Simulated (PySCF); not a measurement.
# TPSSh/cc-pVDZ run of CH6N2OSi (SMILES N[SiH2]NC=O)

Aim: the vertical ionisation energy of CH6N2OSi at TPSSh/cc-pVDZ, from 2 runs. 

Program for the calculation: PySCF 2.14.0.

## 1. Starting point

CH6N2OSi has 11 atoms, charge 0, and is taken as a singlet. SMILES: `N[SiH2]NC=O`. Geometry: relaxed at GFN2-xTB. This is one conformer, not always the lowest.

Bond lengths: N1–Si2 1.712 Å, Si2–N3 1.776 Å, N3–C4 1.340 Å, C4–O5 1.208 Å, N1–H6 1.008 Å, N1–H7 1.010 Å, Si2–H8 1.460 Å, Si2–H9 1.457 Å, N3–H10 1.006 Å, C4–H11 1.108 Å. Some angles: N1–Si2–N3 115.5°, Si2–N3–C4 119.1°, N3–C4–O5 123.5°, N1–Si2–H8 108.5°, N1–Si2–H9 107.6°, N3–Si2–H8 101.8°, N3–Si2–H9 106.8°, Si2–N1–H6 120.2°, Si2–N1–H7 116.5°, Si2–N3–H10 123.4°.

## 2. A single-point energy at TPSSh/cc-pVDZ

Contents of run.py:

```python
from pyscf import gto, dft

mol = gto.M(
    atom='''
N     -3.187496     0.589462     1.251263
Si    -0.112722    -0.069618     2.013598
N      1.829595    -1.053862    -0.541482
C      1.822338     0.296196    -2.684091
O      0.535794     2.154987    -2.995518
H     -4.424189    -0.828021     0.950778
H     -3.469310     1.978052    -0.026626
H     -0.070676    -2.294694     3.644658
H      1.007507     2.232182     3.025376
H      2.982555    -2.563054    -0.457654
H      3.086622    -0.441610    -4.180301
''',
    spin=0,
    basis='cc-pvdz',
    charge=0,
    max_memory=1860,
    verbose=3,
    unit='bohr',
)

mf = dft.RKS(mol)
mf.xc = 'tpssh'
mf.grids.level = 7
mf.conv_tol = 1e-10
mf.kernel()
if not mf.converged:
    mf = mf.newton().run(mf.mo_coeff, mf.mo_occ)

e_final = mf.e_tot
print(f'total energy: {e_final:.8f} hartree')
```

The run is started by

```sh
OMP_NUM_THREADS=1 python run.py
```

The log of the run:

```text
converged SCF energy = -516.02461107626
total energy: -516.02461108 hartree
```

Run time: 84 s. Hardware: 1 thread of Intel Xeon Platinum 8488C (Sapphire Rapids), shared host; peak memory 0.62 GiB.

## 3. The doublet cation, same level

Contents of calc.py:

```python
from pyscf import gto, dft

mol = gto.Mole()
mol.atom = '''
N   -1.686750   0.311930   0.662140
Si  -0.059650  -0.036840   1.065550
N    0.968180  -0.557680  -0.286540
C    0.964340   0.156740  -1.420360
O    0.283530   1.140370  -1.585160
H   -2.341180  -0.438170   0.503130
H   -1.835880   1.046740  -0.014090
H   -0.037400  -1.214300   1.928670
H    0.533150   1.181220   1.600960
H    1.578300  -1.356310  -0.242180
H    1.633370  -0.233690  -2.212120
'''
mol.charge = 1
mol.basis = 'cc-pvdz'
mol.max_memory = 1860
mol.verbose = 3
mol.spin = 1
mol.build()

myscf = dft.UKS(mol, xc='tpssh')
myscf.grids.level = 7
myscf.conv_tol = 1e-10
myscf.kernel()
if not myscf.converged:
    myscf = myscf.newton().run(myscf.mo_coeff, myscf.mo_occ)

e_final = myscf.e_tot
print(f'total energy: {e_final:.8f} hartree')
```

The run is started by

```sh
OMP_NUM_THREADS=1 python calc.py
```

The log of the run:

```text
converged SCF energy = -515.698854154747  <S^2> = 0.75844573  2S+1 = 2.008428
total energy: -515.69885415 hartree
```

Run time: 3.7 min. Hardware: 1 thread of Intel Xeon Platinum 8488C (Sapphire Rapids), shared host; peak memory 0.63 GiB.

## 4. Outcome

At TPSSh/cc-pVDZ:

```
                                          quantity          value
                    singlet CH6N2OSi: total energy  -516.02461 Eh
                   singlet CH6N2OSi: dipole moment         2.91 D
                     singlet CH6N2OSi: HOMO energy       -6.16 eV
                     singlet CH6N2OSi: LUMO energy        0.08 eV
                   singlet CH6N2OSi: HOMO–LUMO gap        6.25 eV
                      doublet cation: total energy  -515.69885 Eh
doublet cation: HOMO energy (highest over α and β)      -12.83 eV
 doublet cation: LUMO energy (lowest over α and β)      -11.56 eV
                              doublet cation: ⟨S²⟩          0.758
vertical ionisation energy (to the doublet cation)       8.864 eV
```

The vertical ionisation energy comes to 8.86 eV (855 kJ/mol). −ε(HOMO) before ionisation, 6.16 eV, is 2.70 eV below this ionisation energy. Mulliken charges (singlet CH6N2OSi) run from -0.29 on O5 to +0.45 on Si2; they depend strongly on the basis. Mulliken charges (doublet cation) run from -0.24 on N3 to +0.45 on Si2; they depend strongly on the basis.
